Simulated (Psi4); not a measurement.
**CCSD/cc-pVDZ run of C2H7BO (SMILES CBOC)**

Aim: the vertical singlet–triplet gap of C2H7BO at CCSD/cc-pVDZ, from 2 runs. 

The results are computed with Psi4 1.11.

1 further run of the same task is left out (set aside as unsound or not needed).

**1. The system as given**

The species is C2H7BO (11 atoms), meant as a singlet with charge 0. As SMILES, `CBOC`. The shape is that of a PBE0-D4/def2-TZVP optimisation. This is one conformer, not always the lowest.

Bond lengths: C1–B2 1.560 Å, B2–O3 1.348 Å, O3–C4 1.411 Å, C1–H5 1.091 Å, C1–H6 1.096 Å, C1–H7 1.096 Å, B2–H8 1.208 Å, C4–H9 1.092 Å, C4–H10 1.094 Å, C4–H11 1.092 Å. Some angles: C1–B2–O3 119.6°, B2–O3–C4 122.3°, C1–B2–H8 122.0°, O3–B2–H8 118.4°, B2–C1–H5 113.4°, B2–C1–H6 110.3°, B2–C1–H7 110.1°, O3–C4–H9 109.0°, O3–C4–H10 111.4°, O3–C4–H11 109.1°.

**2. A single-point energy at CCSD/cc-pVDZ**

c2h7bo.xyz

```xyz
11
C2H7BO
C     -1.306200     1.341700    -0.364700
B     -0.434700     0.206700     0.257100
O      0.626600    -0.267100    -0.425200
C      1.454400    -1.289700     0.083900
H     -0.966000     1.657000    -1.352600
H     -2.351400     1.021300    -0.437600
H     -1.315700     2.214600     0.297900
H     -0.678700    -0.268200     1.340800
H      1.446400    -2.133000    -0.610100
H      1.113800    -1.626100     1.067400
H      2.476800    -0.914200     0.163700
```

calc.py

```python
import psi4

psi4.set_memory(1600000000)
psi4.set_num_threads(1)
psi4.set_output_file('output.dat', False)

with open('c2h7bo.xyz') as f:
    atoms = ''.join(f.readlines()[2:])
molecule = psi4.geometry('0 1\n' + atoms + 'symmetry c1')

options = {'basis': 'cc-pVDZ', 'puream': True, 'e_convergence': 1e-09, 'd_convergence': 1e-08, 'scf_type': 'pk', 'num_frozen_docc': 4}
psi4.set_options(options)

E, wfn = psi4.energy('ccsd', molecule=molecule, return_wfn=True)
print('E =', round(E, 9))
for k, v in sorted(psi4.core.scalar_variables().items()):
    print(f'{k:45s} {v:18.10f}')
```

Command:

```bash
python calc.py
```

output.dat:

```text
[...]
  Running in c1 symmetry.
[...]
  Nuclear repulsion =  114.537292039722075
[...]
  Multiplicity = 1
[...]
  Nalpha       = 16
  Nbeta        = 16
[...]
    Number of basis functions: 91
[...]
   @RHF iter   1:  -179.29804441668156   -8.82960e-01   4.80029e-03 ADIIS/DIIS
[...]
   @RHF iter  11:  -179.41085863277189   -9.46443e-12   7.40024e-09 DIIS
[...]
    Orbital Energies [Eh]
    ---------------------
    Doubly Occupied:
       1A    -20.566252     2A    -11.284991     3A    -11.192118
       4A     -7.612178     5A     -1.377302     6A     -0.958798
       7A     -0.922093     8A     -0.717740     9A     -0.641387
      10A     -0.632500    11A     -0.581077    12A     -0.537646
      13A     -0.517616    14A     -0.502518    15A     -0.464646
      16A     -0.437564
[...]
  @RHF Final Energy:  -179.41085863277189
   => Energetics <=
    Nuclear Repulsion Energy =            114.5372920397220753
    One-Electron Energy =                -470.0034465447535013
    Two-Electron Energy =                 176.0552958722595633
    Total Energy =                       -179.4108586327718911
[...]
 Multipole Moments:
 ------------------------------------------------------------------------------------
     Multipole            Electronic (a.u.)      Nuclear  (a.u.)        Total (a.u.)
 ------------------------------------------------------------------------------------
 L = 1.  Multiply by 2.5417464519 to convert [e a0] to [Debye]
 Dipole X            :          0.7094917           -0.4915270            0.2179647
 Dipole Y            :         -0.2282987           -0.1065177           -0.3348164
 Dipole Z            :         -0.6154108            0.8568474            0.2414367
 Magnitude           :                                                    0.4668000
[...]
      * MP2 total energy                      = -179.970222576783755
[...]
      * CCSD total energy                     = -180.019120338850058
```

Standard output:

```text
E = -180.019120339
CC D1 DIAGNOSTIC                                    0.0530104343
CC D2 DIAGNOSTIC                                    0.1383133221
CC NEW D1 DIAGNOSTIC                                0.0530104343
CC T1 DIAGNOSTIC                                    0.0130262778
CCSD CORRELATION ENERGY                            -0.6082617061
CCSD DOUBLES ENERGY                                -0.6082617061
CCSD ITERATIONS                                    16.0000000000
CCSD OPPOSITE-SPIN CORRELATION ENERGY              -0.4887671919
CCSD SAME-SPIN CORRELATION ENERGY                  -0.1194945142
CCSD SINGLES ENERGY                                 0.0000000000
CCSD TOTAL ENERGY                                -180.0191203389
CURRENT CORRELATION ENERGY                         -0.6082617061
CURRENT ENERGY                                   -180.0191203389
CURRENT REFERENCE ENERGY                         -179.4108586328
DD SOLVATION ENERGY                                 0.0000000000
HF KINETIC ENERGY                                 179.3160806917
HF POTENTIAL ENERGY                              -358.7269393245
HF TOTAL ENERGY                                  -179.4108586328
HF VIRIAL RATIO                                     2.0005285524
MP2 CORRELATION ENERGY                             -0.5593639440
MP2 DOUBLES ENERGY                                 -0.5593639440
MP2 OPPOSITE-SPIN CORRELATION ENERGY               -0.4301102173
MP2 SAME-SPIN CORRELATION ENERGY                   -0.1292537267
MP2 SINGLES ENERGY                                 -0.0000000000
MP2 TOTAL ENERGY                                 -179.9702225768
NUCLEAR REPULSION ENERGY                          114.5372920397
ONE-ELECTRON ENERGY                              -470.0034465448
PCM POLARIZATION ENERGY                             0.0000000000
PE ENERGY                                           0.0000000000
SCF ITERATION ENERGY                             -179.4108586328
SCF ITERATIONS                                     11.0000000000
SCF TOTAL ENERGY                                 -179.4108586328
TWO-ELECTRON ENERGY                               176.0552958723
```

It took 20 s on 1 thread of Intel Xeon 6975P-C (Granite Rapids), shared host; peak memory 0.68 GiB.

**3. The triplet**

input.in

```
memory 1.6 GB

molecule {
  0 3
  C
  B 1 1.560248
  O 2 1.34773 1 119.59292
  C 3 1.410725 2 122.29076 1 179.86667
  H 1 1.091374 2 113.37759 3 0.71452
  H 1 1.095634 5 108.7612 2 -123.06998
  H 1 1.09594 5 108.65502 6 -114.20035
  H 2 1.208086 3 118.35836 4 -0.09506
  H 4 1.092179 3 109.03134 2 121.13208
  H 4 1.093822 9 109.36554 3 122.01601
  H 4 1.092094 9 108.58869 10 119.27445
  symmetry c1
  no_reorient
  no_com
}

set basis cc-pVDZ
set reference uhf
set puream true
set e_convergence 1e-09
set d_convergence 1e-08
set scf_type pk
set num_frozen_docc 4
set maxiter 100

energy("ccsd")
print_variables()
```

Command:

```bash
psi4 -n 1 input.in input.out
```

input.out:

```text
[...]
  Running in c1 symmetry.
[...]
  Nuclear repulsion =  114.537302889006583
[...]
  Multiplicity = 3
[...]
  Nalpha       = 17
  Nbeta        = 15
[...]
    Number of basis functions: 91
[...]
   @UHF iter   1:  -179.03377908394296   -6.18694e-01   4.61758e-03 ADIIS/DIIS
[...]
   @UHF iter  22:  -179.15345964384741   -2.98428e-12   6.30495e-09 DIIS
[...]
   @S^2 Observed:                2.016664807E+00
[...]
    Orbital Energies [Eh]
    ---------------------
    Alpha Occupied:
       1A    -20.550601     2A    -11.284653     3A    -11.251911
       4A     -7.582973     5A     -1.374922     6A     -0.991261
       7A     -0.929302     8A     -0.753142     9A     -0.657817
      10A     -0.643505    11A     -0.624171    12A     -0.571037
      13A     -0.557923    14A     -0.524975    15A     -0.489486
      16A     -0.482777    17A     -0.174032
    Alpha Virtual:
      18A      0.196192    19A      0.200406    20A      0.237723
      21A      0.252547    22A      0.260853    23A      0.267892
      24A      0.286947    25A      0.299032    26A      0.384589
[...]
  @UHF Final Energy:  -179.15345964384741
   => Energetics <=
    Nuclear Repulsion Energy =            114.5373028890065825
    One-Electron Energy =                -469.7030004740539653
    Two-Electron Energy =                 176.0122379411999702
    Total Energy =                       -179.1534596438474125
  UHF NO Occupations:
  HONO-2 :   15  A 1.9949733
  HONO-1 :   16  A 1.0000000
[...]
 Multipole Moments:
 ------------------------------------------------------------------------------------
     Multipole            Electronic (a.u.)      Nuclear  (a.u.)        Total (a.u.)
 ------------------------------------------------------------------------------------
 L = 1.  Multiply by 2.5417464519 to convert [e a0] to [Debye]
 Dipole X            :         -0.0069920            0.0105267            0.0035346
 Dipole Y            :         -0.6532095            0.9829380            0.3297285
 Dipole Z            :          0.0815661            0.1444114            0.2259775
 Magnitude           :                                                    0.3997489
[...]
      * MP2 total energy                      = -179.715469938130951
[...]
      * CCSD total energy                     = -179.765707036589362
[...]
```

Run time: 74 s. Hardware: 1 thread of Intel Xeon 6975P-C (Granite Rapids), shared host; peak memory 0.74 GiB.

**4. Summary of results**

Level: CCSD/cc-pVDZ, 4 core orbitals frozen.

```
                                                           quantity          value
                                              singlet: total energy  -180.01912 Eh
                       singlet: HOMO energy (Hartree–Fock orbitals)      -11.91 eV
                       singlet: LUMO energy (Hartree–Fock orbitals)        4.23 eV
                     singlet: HOMO–LUMO gap (Hartree–Fock orbitals)       16.13 eV
               singlet: correlation energy (4 core orbitals frozen)     -608.3 mEh
                                             singlet: T1 diagnostic          0.013
                                              triplet: total energy  -179.76571 Eh
triplet: HOMO energy (Hartree–Fock orbitals) (highest over α and β)       -4.74 eV
 triplet: LUMO energy (Hartree–Fock orbitals) (lowest over α and β)       -2.20 eV
               triplet: correlation energy (4 core orbitals frozen)     -612.2 mEh
                         triplet: ⟨S²⟩ of the reference determinant          2.017
                                             triplet: T1 diagnostic          0.045
                   vertical energy of the triplet above the singlet       6.896 eV
```

At this shape the triplet lies 6.90 eV (665 kJ/mol) above the singlet. The T1 diagnostic (triplet) of 0.045 is above the customary mark for such species, so a single reference may not serve.
